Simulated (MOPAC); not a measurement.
# A workflow on C5H5F6P (SMILES FC(F)(F)P(C1CC1)C(F)(F)F), part 2 of 4

MOPAC 23.2.5.

## (4) The charge distribution at PM3 (COSMO water) (run 3)

Input file c5h5f6p.mop:

```
PM3 PI EPS=78.4 ENPART ESP 1SCF SINGLET AUX(PRECISION=9) THREADS=1
C5H5F6P
FC(F)(F)P(C1CC1)C(F)(F)F
F -0.643744 1 2.371878 1 0.816291 1
C -1.134577 1 1.244420 1 1.377230 1
F -2.450240 1 1.504035 1 1.535712 1
F -0.632792 1 1.243826 1 2.627843 1
P -0.852249 1 -0.454686 1 0.356386 1
C 0.896142 1 -0.257061 1 -0.108775 1
C 1.923634 1 -0.981701 1 0.715777 1
C 1.611702 1 -1.457640 1 -0.663237 1
C -1.733443 1 0.311918 1 -1.269303 1
F -1.214755 1 1.464982 1 -1.747458 1
F -1.765988 1 -0.511435 1 -2.335354 1
F -3.027431 1 0.611695 1 -1.026978 1
H 1.136982 1 0.740369 1 -0.507987 1
H 1.607421 1 -1.570716 1 1.586468 1
H 2.879006 1 -0.488206 1 0.931722 1
H 1.065850 1 -2.398407 1 -0.811686 1
H 2.334481 1 -1.319175 1 -1.476450 1
```

The run is started by

```console
mopac c5h5f6p.mop
```

c5h5f6p.out:

```text
MOPAC v23.2.5
PM3 CALCULATION RESULTS

 *  PM3        - The PM3 Hamiltonian to be used
 *  SINGLET    - SPIN STATE DEFINED AS A SINGLET
 *  ESP        - ELECTROSTATIC POTENTIAL CALCULATION
 *  EPS=78.4   - USE COSMO IMPLICIT SOLVATION MODEL
 *  1SCF       - DO 1 SCF AND THEN STOP
 *  THREADS=1  - MULTI-THREADING NOT USED
 *  AUX        - OUTPUT AUXILIARY INFORMATION
 *  ENPART     - ENERGY TO BE PARTITIONED INTO COMPONENTS
 *  PI         - BONDS MATRIX, SPLIT INTO SIGMA-PI-DELL COMPONENTS, TO BE PRINTED
PM3 PI EPS=78.4 ENPART ESP 1SCF SINGLET AUX(PRECISION=9) THREADS=1
 C5H5F6P
 FC(F)(F)P(C1CC1)C(F)(F)F
   ATOM   CHEMICAL          X               Y               Z
  NUMBER   SYMBOL      (ANGSTROMS)     (ANGSTROMS)     (ANGSTROMS)

     1       F         -0.64374400  *   2.37187800  *   0.81629100  *
     2       C         -1.13457700  *   1.24442000  *   1.37723000  *
     3       F         -2.45024000  *   1.50403500  *   1.53571200  *
     4       F         -0.63279200  *   1.24382600  *   2.62784300  *
     5       P         -0.85224900  *  -0.45468600  *   0.35638600  *
     6       C          0.89614200  *  -0.25706100  *  -0.10877500  *
[... 9 lines of this table left out ...]
    16       H          1.06585000  *  -2.39840700  *  -0.81168600  *
    17       H          2.33448100  *  -1.31917500  *  -1.47645000  *

          CARTESIAN COORDINATES

    NO.       ATOM           X           Y           Z

     1         F         -0.6437      2.3719      0.8163
     2         C         -1.1346      1.2444      1.3772
     3         F         -2.4502      1.5040      1.5357
     4         F         -0.6328      1.2438      2.6278
     5         P         -0.8522     -0.4547      0.3564
     6         C          0.8961     -0.2571     -0.1088
[... 9 lines of this table left out ...]
    16         H          1.0658     -2.3984     -0.8117
    17         H          2.3345     -1.3192     -1.4765

           Empirical Formula: C5 H5 F6 P  =    17 atoms

      MOLECULAR POINT GROUP   :   Cs

 SINGLET STATE CALCULATION

      RHF CALCULATION, NO. OF DOUBLY OCCUPIED LEVELS = 36

 -------------------------------------------------------------------------------
 PM3 PI EPS=78.4 ENPART ESP 1SCF SINGLET AUX(PRECISION=9) THREADS=1
 C5H5F6P
 FC(F)(F)P(C1CC1)C(F)(F)F

     1SCF WAS SPECIFIED, SO BFGS WAS NOT USED
     SCF FIELD WAS ACHIEVED

                              PM3 CALCULATION

          FINAL HEAT OF FORMATION =       -264.69676 KCAL/MOL =   -1107.49124 KJ/MOL
          VAN DER WAALS AREA      =        187.25 SQUARE ANGSTROMS

          DIELECTRIC ENERGY       =         -0.29219 EV
          COSMO AREA              =        187.25 SQUARE ANGSTROMS
          COSMO VOLUME            =        199.13 CUBIC ANGSTROMS

          IONIZATION POTENTIAL    =         10.278303 EV
          HOMO LUMO ENERGIES (EV) =        -10.278 -1.400
          NO. OF FILLED LEVELS    =         36
          MOLECULAR WEIGHT        =        210.0587         POINT GROUP:  Cs

          MOLECULAR DIMENSIONS (Angstroms)

            Atom       Atom       Distance
            H    17    F     3     6.31959
            F    11    H    15     5.33392
            H    14    F    10     3.20948

          SCF CALCULATIONS        =          2

          WALL-CLOCK TIME         =      0.031 SECONDS
          COMPUTATION TIME        =      0.029 SECONDS

   ATOM   CHEMICAL          X               Y               Z
  NUMBER   SYMBOL      (ANGSTROMS)     (ANGSTROMS)     (ANGSTROMS)

     1       F         -0.64374400  *   2.37187800  *   0.81629100  *
     2       C         -1.13457700  *   1.24442000  *   1.37723000  *
     3       F         -2.45024000  *   1.50403500  *   1.53571200  *
     4       F         -0.63279200  *   1.24382600  *   2.62784300  *
     5       P         -0.85224900  *  -0.45468600  *   0.35638600  *
     6       C          0.89614200  *  -0.25706100  *  -0.10877500  *
[... 9 lines of this table left out ...]
    16       H          1.06585000  *  -2.39840700  *  -0.81168600  *
    17       H          2.33448100  *  -1.31917500  *  -1.47645000  *

                             CARTESIAN COORDINATES

   1    F       -0.643744000     2.371878000     0.816291000
   2    C       -1.134577000     1.244420000     1.377230000
   3    F       -2.450240000     1.504035000     1.535712000
   4    F       -0.632792000     1.243826000     2.627843000
   5    P       -0.852249000    -0.454686000     0.356386000
   6    C        0.896142000    -0.257061000    -0.108775000
[... 9 lines of this table left out ...]
  16    H        1.065850000    -2.398407000    -0.811686000
  17    H        2.334481000    -1.319175000    -1.476450000

           Empirical Formula: C5 H5 F6 P  =    17 atoms

      MOLECULAR POINT GROUP   :   Cs

                  EIGENVALUES
 -38.77497 -33.77088 -32.54201 -25.23903 -24.74057 -24.49133 -24.45870 -24.43106
 -22.53871 -20.88102 -19.95219 -19.71511 -19.68101 -19.27706 -19.24920 -19.23415
 -19.16433 -18.55395 -17.48659 -17.34542 -17.28433 -17.21496 -17.20108 -16.57005
 -16.50881 -16.24347 -16.19156 -16.16642 -16.15899 -15.60010 -13.17356 -12.76684
 -12.58760 -11.98745 -11.94731 -10.27830  -1.39968  -1.39256  -0.10207   2.24144
   2.24827   2.33689   2.37063   2.41083   2.43182   2.48808   2.83814   2.96060
   3.35956   4.05277   4.24021   4.55724   4.65210

              NET ATOMIC CHARGES AND DIPOLE CONTRIBUTIONS

  ATOM NO.   TYPE          CHARGE      No. of ELECS.   s-Pop       p-Pop
    1          F          -0.154123        7.1541     1.77570     5.37842
    2          C           0.052798        3.9472     1.30316     2.64404
    3          F          -0.148022        7.1480     1.77367     5.37436
    4          F          -0.139094        7.1391     1.77051     5.36858
    5          P           0.909950        4.0900     1.81867     2.27138
    6          C          -0.459411        4.4594     1.23535     3.22406
[... 9 lines of this table left out ...]
   16          H           0.097378        0.9026     0.90262
   17          H           0.093826        0.9062     0.90617
 DIPOLE           X         Y         Z       TOTAL
 POINT-CHG.     3.151    -6.941     1.718     7.814
 HYBRID         0.837     2.341    -1.013     2.684
 SUM            3.988    -4.600     0.705     6.129

          ATOMIC ORBITAL ELECTRON POPULATIONS

     Atom    s        px        py        pz
    1  F   1.77570   1.90150   1.59480   1.88213
    2  C   1.30316   0.79460   0.97957   0.86987
    3  F   1.77367   1.45249   1.95565   1.96621
    4  F   1.77051   1.89567   1.97692   1.49599
    5  P   1.81867   0.80584   0.81108   0.65446
    6  C   1.23535   1.03587   1.04307   1.14512
[... 4 lines of this table left out ...]
   11  F   1.77040   1.97205   1.77135   1.62514
   12  F   1.77353   1.46951   1.94371   1.96108
   13  H   0.86662
   14  H   0.90287
   15  H   0.90603
   16  H   0.90262
   17  H   0.90617

          SIGMA-PI BOND-ORDER MATRIX

                 S-SIGMA    P-SIGMA      P-PI     S-SIGMA    P-SIGMA      P-PI
                  F  1       F  1       F  1       C  2       C  2       C  2
------------------------------------------------------------------------------
 S-SIGMA  F  1   0.270151
 P-SIGMA  F  1   0.000000   0.710848
   P-PI   F  1   0.000000   0.000000   0.075018
 S-SIGMA  C  2   0.050323   0.120784   0.001411   0.853915
 P-SIGMA  C  2   0.201811   0.527661   0.000567   0.000000   2.663222
   P-PI   C  2   0.000879   0.000307   0.053264   0.000000   0.000000   0.183034
 S-SIGMA  F  3   0.000865   0.005004   0.000957   0.050230   0.203632   0.000938
[... 32 lines of this table left out ...]
 S-SIGMA  H 16   0.000000   0.000000   0.000000   0.000085   0.000078   0.000014
 S-SIGMA  H 17   0.000003   0.000008   0.000003   0.000203   0.000179   0.000105

                 S-SIGMA    P-SIGMA      P-PI     S-SIGMA    P-SIGMA      P-PI
                  F  3       F  3       F  3       F  4       F  4       F  4
------------------------------------------------------------------------------
 S-SIGMA  F  3   0.271307
 P-SIGMA  F  3   0.000000   0.712313
   P-PI   F  3   0.000000   0.000000   0.075777
 S-SIGMA  F  4   0.000824   0.004915   0.001044   0.273466
 P-SIGMA  F  4   0.004970   0.017904   0.000076   0.000000   0.713774
   P-PI   F  4   0.001085   0.000105   0.008461   0.000000   0.000000   0.078583
 S-SIGMA  P  5   0.000224   0.001225   0.000037   0.000157   0.001034   0.000050
[... 26 lines of this table left out ...]
 S-SIGMA  H 16   0.000005   0.000018   0.000000   0.000001   0.000002   0.000002
 S-SIGMA  H 17   0.000012   0.000048   0.000003   0.000001   0.000004   0.000005

                 S-SIGMA    P-SIGMA      P-PI     S-SIGMA    P-SIGMA      P-PI
                  P  5       P  5       P  5       C  6       C  6       C  6
------------------------------------------------------------------------------
 S-SIGMA  P  5   0.156769
 P-SIGMA  P  5   0.000000   2.394274
   P-PI   P  5   0.000000   0.000000   0.145263
 S-SIGMA  C  6   0.018040   0.244865   0.000749   0.934319
 P-SIGMA  C  6   0.064540   0.595208   0.003426   0.000000   2.682935
   P-PI   C  6   0.000066   0.000952   0.040375   0.000000   0.000000   0.276010
 S-SIGMA  C  7   0.000309   0.000296   0.000848   0.024682   0.123983   0.016277
[... 20 lines of this table left out ...]
 S-SIGMA  H 16   0.000005   0.000001   0.004105   0.000102   0.002862   0.001658
 S-SIGMA  H 17   0.000290   0.001268   0.001600   0.000041   0.001674   0.001476

                 S-SIGMA    P-SIGMA      P-PI     S-SIGMA    P-SIGMA      P-PI
                  C  7       C  7       C  7       C  8       C  8       C  8
------------------------------------------------------------------------------
 S-SIGMA  C  7   0.968043
 P-SIGMA  C  7   0.000000   2.718659
   P-PI   C  7   0.000000   0.000000   0.257909
 S-SIGMA  C  8   0.030193   0.144498   0.015900   0.968051
 P-SIGMA  C  8   0.144524   0.483805   0.058246   0.000000   2.718547
   P-PI   C  8   0.015907   0.058237   0.050227   0.000000   0.000000   0.257992
 S-SIGMA  C  9   0.000837   0.002224   0.001052   0.000039   0.000061   0.000140
[... 14 lines of this table left out ...]
 S-SIGMA  H 16   0.000149   0.002132   0.000955   0.304349   0.662133   0.003437
 S-SIGMA  H 17   0.000143   0.002125   0.000872   0.303977   0.666797   0.003208

                 S-SIGMA    P-SIGMA      P-PI     S-SIGMA    P-SIGMA      P-PI
                  C  9       C  9       C  9       F 10       F 10       F 10
------------------------------------------------------------------------------
 S-SIGMA  C  9   0.854272
 P-SIGMA  C  9   0.000000   2.663412
   P-PI   C  9   0.000000   0.000000   0.183089
 S-SIGMA  F 10   0.050305   0.201677   0.000878   0.270000
 P-SIGMA  F 10   0.120843   0.527712   0.000307   0.000000   0.710970
   P-PI   F 10   0.001407   0.000567   0.053209   0.000000   0.000000   0.074947
 S-SIGMA  F 11   0.051991   0.204506   0.000781   0.000841   0.004911   0.000997
[... 8 lines of this table left out ...]
 S-SIGMA  H 16   0.000077   0.000038   0.000037   0.000000   0.000000   0.000001
 S-SIGMA  H 17   0.000026   0.000009   0.000006   0.000000   0.000000   0.000006

                 S-SIGMA    P-SIGMA      P-PI     S-SIGMA    P-SIGMA      P-PI
                  F 11       F 11       F 11       F 12       F 12       F 12
------------------------------------------------------------------------------
 S-SIGMA  F 11   0.273570
 P-SIGMA  F 11   0.000000   0.713740
   P-PI   F 11   0.000000   0.000000   0.078636
 S-SIGMA  F 12   0.000823   0.004968   0.001090   0.271435
 P-SIGMA  F 12   0.004912   0.017903   0.000107   0.000000   0.712271
   P-PI   F 12   0.001049   0.000078   0.008464   0.000000   0.000000   0.075836
 S-SIGMA  H 13   0.000011   0.000051   0.000006   0.000000   0.000004   0.000001
 S-SIGMA  H 14   0.000001   0.000002   0.000002   0.000005   0.000018   0.000000
 S-SIGMA  H 15   0.000001   0.000004   0.000005   0.000012   0.000048   0.000003
 S-SIGMA  H 16   0.000000   0.000004   0.000011   0.000006   0.000022   0.000003
 S-SIGMA  H 17   0.000001   0.000001   0.000001   0.000001   0.000002   0.000001

                 S-SIGMA    S-SIGMA    S-SIGMA    S-SIGMA    S-SIGMA
                  H 13       H 14       H 15       H 16       H 17
------------------------------------------------------------------
 S-SIGMA  H 13   0.982210
 S-SIGMA  H 14   0.002374   0.990566
 S-SIGMA  H 15   0.001253   0.001740   0.991170
 S-SIGMA  H 16   0.002369   0.001413   0.002706   0.990518
 S-SIGMA  H 17   0.001255   0.002712   0.001398   0.001734   0.991197

            For more detail of energy partitioning, add keyword 'LARGE'

                    Total contribution from hydrogen bonds:         0.000 disp.:    0.000 Tot:     0.000 kcal/mol

***  SUMMARY OF ENERGY PARTITION  ***
 ---------------------------------------
     ONE-CENTER TERMS

 ELECTRON-NUCLEAR  (ONE-ELECTRON)        -5594.6687 EV
 ELECTRON-ELECTRON (TWO-ELECTRON)         2370.2487 EV

 TOTAL OF ONE-CENTER TERMS               -3224.4201 EV
 ---------------------------------------
     TWO-CENTER TERMS

 RESONANCE ENERGY                         -213.4905 EV
 EXCHANGE ENERGY                           -83.3636 EV

 EXCHANGE + RESONANCE ENERGY:             -296.8541 EV

 ELECTRON-ELECTRON REPULSION             10231.2358 EV
 ELECTRON-NUCLEAR ATTRACTION            -20622.2463 EV
 NUCLEAR-NUCLEAR REPULSION               10479.9790 EV

 TOTAL ELECTROSTATIC INTERACTION            88.9685 EV

 GRAND TOTAL OF TWO-CENTER TERMS          -207.8856 EV
 ---------------------------------------
 ETOT (EONE + ETWO)                      -3432.3057 EV

NAICAS DUMPED:   5.88 PERCENT COMPLETE
NAICAS DUMPED:  11.76 PERCENT COMPLETE
NAICAS DUMPED:  17.65 PERCENT COMPLETE
NAICAS DUMPED:  23.53 PERCENT COMPLETE
NAICAS DUMPED:  29.41 PERCENT COMPLETE
NAICAS DUMPED:  35.29 PERCENT COMPLETE
NAICAS DUMPED:  41.18 PERCENT COMPLETE
NAICAS DUMPED:  47.06 PERCENT COMPLETE
NAICAS DUMPED:  52.94 PERCENT COMPLETE
NAICAS DUMPED:  58.82 PERCENT COMPLETE
NAICAS DUMPED:  64.71 PERCENT COMPLETE
NAICAS DUMPED:  70.59 PERCENT COMPLETE
NAICAS DUMPED:  76.47 PERCENT COMPLETE
NAICAS DUMPED:  82.35 PERCENT COMPLETE
NAICAS DUMPED:  88.24 PERCENT COMPLETE
NAICAS DUMPED:  94.12 PERCENT COMPLETE
NAICAS DUMPED: 100.00 PERCENT COMPLETE

            ELECTROSTATIC POTENTIAL CHARGES

               ATOM NO.    TYPE    CHARGE
                    1          F    -0.1573
                    2          C     0.1065
                    3          F    -0.1509
                    4          F    -0.1383
                    5          P     0.6762
                    6          C    -0.2005
                    7          C    -0.3042
                    8          C    -0.2987
                    9          C     0.0762
                   10          F    -0.1524
                   11          F    -0.1290
                   12          F    -0.1432
                   13          H     0.1190
                   14          H     0.1931
                   15          H     0.1560
                   16          H     0.1938
                   17          H     0.1537

            THE NUMBER OF POINTS IS:       931
            THE RMS DEVIATION IS:       0.9604
            THE RRMS DEVIATION IS:      0.0580

     DIPOLE MOMENT EVALUATED FROM THE POINT CHARGES

             X        Y        Z       TOTAL
           3.7926  -6.4434   1.3982   7.6063

         TIME TO CALCULATE ESP:    0.45 SECONDS

 *                    *
 * JOB ENDED NORMALLY *
 *                    *

 TOTAL JOB TIME:             0.50 SECONDS

 == MOPAC DONE ==
```

It took 0.52 s on 1 thread of Arm Neoverse N1, shared host.

Atomic charges (e):

| atom | program's own | ESP |
| --- | --- | --- |
| F1 | -0.154 | -0.157 |
| C2 | +0.053 | +0.106 |
| F3 | -0.148 | -0.151 |
| F4 | -0.139 | -0.138 |
| P5 | +0.910 | +0.676 |
| C6 | -0.459 | -0.201 |
| C7 | -0.095 | -0.304 |
| C8 | -0.095 | -0.299 |
| C9 | +0.053 | +0.076 |
| F10 | -0.154 | -0.152 |
| F11 | -0.139 | -0.129 |
| F12 | -0.148 | -0.143 |
| H13 | +0.133 | +0.119 |
| H14 | +0.097 | +0.193 |
| H15 | +0.094 | +0.156 |
| H16 | +0.097 | +0.194 |
| H17 | +0.094 | +0.154 |

(Continued in part 3 of 4.)
